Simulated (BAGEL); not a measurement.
**C2H4AlFO (SMILES C=C[O][AlH][F]) at HF/STO-3G (density fitting with qzvpp-jkfit)**

Aim: the energy change on altering one bond length of C2H4AlFO at HF/STO-3G (density fitting with qzvpp-jkfit), from 2 runs. 

The calculation is run with BAGEL 1.2.2.

## (1) Starting point

C2H4AlFO has 9 atoms, charge 0, and is taken as a singlet. As SMILES, `C=C[O][AlH][F]`. The shape is that of a PBE0-D4/def2-TZVP optimisation. This is one conformer, not always the lowest.

Bond lengths: C1–C2 1.325 Å, C2–O3 1.346 Å, O3–Al4 1.684 Å, Al4–F5 1.640 Å, C1–H6 1.083 Å, C1–H7 1.081 Å, C2–H8 1.090 Å, Al4–H9 1.565 Å. Angles: C1–C2–O3 123.2°, C2–O3–Al4 137.8°, O3–Al4–F5 116.4°, C1–C2–H8 121.1°, O3–C2–H8 115.7°, C2–C1–H6 121.4°, C2–C1–H7 119.7°, O3–Al4–H9 123.2°, F5–Al4–H9 120.5°, H6–C1–H7 119.0°.

## (2) A single-point energy at HF/STO-3G (density fitting with qzvpp-jkfit)

Input file input.json:

```json
{ "bagel": [

{
  "title": "molecule",
  "basis": "sto-3g",
  "df_basis": "qzvpp-jkfit",
  "angstrom": true,
  "geometry": [
    { "atom": "C", "xyz": [   -1.562000,   -0.360100,    1.103900 ] },
    { "atom": "C", "xyz": [   -0.728000,   -0.312900,    0.075500 ] },
    { "atom": "O", "xyz": [    0.490300,    0.256500,    0.139600 ] },
    { "atom": "Al", "xyz": [    1.800800,    0.519300,   -0.884800 ] },
    { "atom": "F", "xyz": [    3.087600,    1.301600,   -0.235000 ] },
    { "atom": "H", "xyz": [   -1.297700,    0.065300,    2.064100 ] },
    { "atom": "H", "xyz": [   -2.527700,   -0.832200,    0.988500 ] },
    { "atom": "H", "xyz": [   -0.999000,   -0.743100,   -0.888800 ] },
    { "atom": "H", "xyz": [    1.824300,    0.059200,   -2.380300 ] }
  ]
},
{
  "title": "hf"
},
{
  "title": "print",
  "file": "orbitals.molden",
  "orbitals": true
}

]}
```

Run with:

```sh
$ BAGEL_NUM_THREADS=1 BAGEL input.json > input.out
```

Standard output:

```text
* using 1 threads per process

  ===============================================================
  ===============================================================

  *** Geometry ***

  { "atom" : "C", "xyz" : [     -2.951752,     -0.680490,      2.086069 ] },
  { "atom" : "C", "xyz" : [     -1.375721,     -0.591295,      0.142674 ] },
  { "atom" : "O", "xyz" : [      0.926533,      0.484715,      0.263806 ] },
  { "atom" : "Al", "xyz" : [      3.403019,      0.981335,     -1.672030 ] },
  { "atom" : "F", "xyz" : [      5.834718,      2.459668,     -0.444086 ] },
  { "atom" : "H", "xyz" : [     -2.452298,      0.123399,      3.900584 ] },
  { "atom" : "H", "xyz" : [     -4.776661,     -1.572630,      1.867994 ] },
  { "atom" : "H", "xyz" : [     -1.887836,     -1.404255,     -1.679589 ] },
  { "atom" : "H", "xyz" : [      3.447427,      0.111872,     -4.498115 ] },

  Number of auxiliary basis functions:      504

  Since a DF basis is specified, we compute 2- and 3-index integrals:
    o Being stored without compression. Storage requirement is 0.004 GB

  Number of basis functions:       33
  Number of electrons      :       46

    * METHOD: MOLECULE                             0.16

  *** RHF ***

  === Nuclear Repulsion ===
   201.7230381558

      * DIIS with orbital gradients will be used.

  === RHF iteration (sto-3g) ===
      0       -487.95739354          0.01650698           0.02
      1       -488.05918759          0.00460497           0.02
      2       -488.06613053          0.00100856           0.02
      3       -488.06667009          0.00026981           0.02
      4       -488.06670933          0.00008425           0.02
      5       -488.06671459          0.00003190           0.02
      6       -488.06671514          0.00000746           0.02
      7       -488.06671518          0.00000122           0.02
      8       -488.06671518          0.00000041           0.02
      9       -488.06671518          0.00000015           0.02
     10       -488.06671518          0.00000004           0.02
     11       -488.06671518          0.00000001           0.02
     12       -488.06671518          0.00000000           0.02
    * SCF iteration converged.

    * Permanent dipole moment:
           (   -0.119636,     0.146244,     0.622531) a.u.

    * METHOD: HF                                   0.34

    * METHOD: PRINT                                0.00

  ===============================================================
```

Run time: 0.62 s. Hardware: 1 thread of Arm Neoverse V2, shared host.

## (3) The distorted shape at the same level

Input file hf.json:

```json
{ "bagel" : [

{
  "title" : "molecule",
  "basis" : "sto-3g",
  "df_basis" : "qzvpp-jkfit",
  "angstrom" : true,
  "geometry" : [
    { "atom" : "C", "xyz" : [      -1.694140,      -0.572784,       0.623836 ] },
    { "atom" : "C", "xyz" : [      -0.860140,      -0.525584,      -0.404564 ] },
    { "atom" : "O", "xyz" : [       0.358160,       0.043816,      -0.340464 ] },
    { "atom" : "Al", "xyz" : [       1.668660,       0.306616,      -1.364864 ] },
    { "atom" : "F", "xyz" : [       2.955460,       1.088916,      -0.715064 ] },
    { "atom" : "H", "xyz" : [      -1.297700,       0.065300,       2.064100 ] },
    { "atom" : "H", "xyz" : [      -2.659840,      -1.044884,       0.508436 ] },
    { "atom" : "H", "xyz" : [      -1.131140,      -0.955784,      -1.368864 ] },
    { "atom" : "H", "xyz" : [       1.692160,      -0.153484,      -2.860364 ] }
  ]
},

{
  "title" : "hf"
},

{
  "title" : "print",
  "file" : "orbitals.molden",
  "orbitals" : true
}

]}
```

Run with:

```sh
$ BAGEL_NUM_THREADS=1 BAGEL hf.json > hf.out
```

Standard output:

```text
* using 1 threads per process

  ===============================================================
  ===============================================================

  *** Geometry ***

  { "atom" : "C", "xyz" : [     -3.201461,     -1.082405,      1.178879 ] },
  { "atom" : "C", "xyz" : [     -1.625429,     -0.993210,     -0.764515 ] },
  { "atom" : "O", "xyz" : [      0.676824,      0.082800,     -0.643384 ] },
  { "atom" : "Al", "xyz" : [      3.153310,      0.579420,     -2.579219 ] },
  { "atom" : "F", "xyz" : [      5.585010,      2.057753,     -1.351275 ] },
  { "atom" : "H", "xyz" : [     -2.452298,      0.123399,      3.900584 ] },
  { "atom" : "H", "xyz" : [     -5.026369,     -1.974545,      0.960805 ] },
  { "atom" : "H", "xyz" : [     -2.137545,     -1.806170,     -2.586778 ] },
  { "atom" : "H", "xyz" : [      3.197719,     -0.290043,     -5.405305 ] },

  Number of auxiliary basis functions:      504

  Since a DF basis is specified, we compute 2- and 3-index integrals:
    o Being stored without compression. Storage requirement is 0.004 GB

  Number of basis functions:       33
  Number of electrons      :       46

    * METHOD: MOLECULE                             0.16

  *** RHF ***

  === Nuclear Repulsion ===
   200.1243604104

      * DIIS with orbital gradients will be used.

  === RHF iteration (sto-3g) ===
      0       -487.82717393          0.01700686           0.02
      1       -487.93294272          0.00472595           0.02
      2       -487.94034988          0.00109928           0.02
      3       -487.94095244          0.00027203           0.02
      4       -487.94098955          0.00008804           0.02
      5       -487.94099426          0.00003867           0.02
      6       -487.94099499          0.00000944           0.02
      7       -487.94099505          0.00000139           0.02
      8       -487.94099505          0.00000042           0.02
      9       -487.94099505          0.00000016           0.02
     10       -487.94099505          0.00000005           0.02
     11       -487.94099505          0.00000002           0.02
     12       -487.94099505          0.00000001           0.02
    * SCF iteration converged.

    * Permanent dipole moment:
           (   -0.068895,     0.182339,     0.664036) a.u.

    * METHOD: HF                                   0.33

    * METHOD: PRINT                                0.00

  ===============================================================
```

Wall time 0.62 s (1 thread of Arm Neoverse V2, shared host).

## (4) What came out

At HF/STO-3G (density fitting with qzvpp-jkfit):

| quantity | value |
| --- | --- |
| first shape: total energy | -488.06672 Eh |
| first shape: dipole moment | 1.65 D |
| first shape: HOMO energy | -6.57 eV |
| first shape: LUMO energy | 8.73 eV |
| first shape: HOMO–LUMO gap | 15.31 eV |
| distorted shape: total energy | -487.94100 Eh |
| distorted shape: dipole moment | 1.76 D |
| distorted shape: HOMO energy | -6.53 eV |
| distorted shape: LUMO energy | 8.78 eV |
| distorted shape: HOMO–LUMO gap | 15.31 eV |
| energy change with the C1–H6 bond stretched from 1.083 to 1.624 Å | 3.421 eV |

What this shows: With the C1–H6 bond stretched from 1.083 to 1.624 Å the energy rises by 3.42 eV (330 kJ/mol). The first shape isn't relaxed at this level, so the change isn't measured from a minimum. The minimal basis adds a large error of its own.
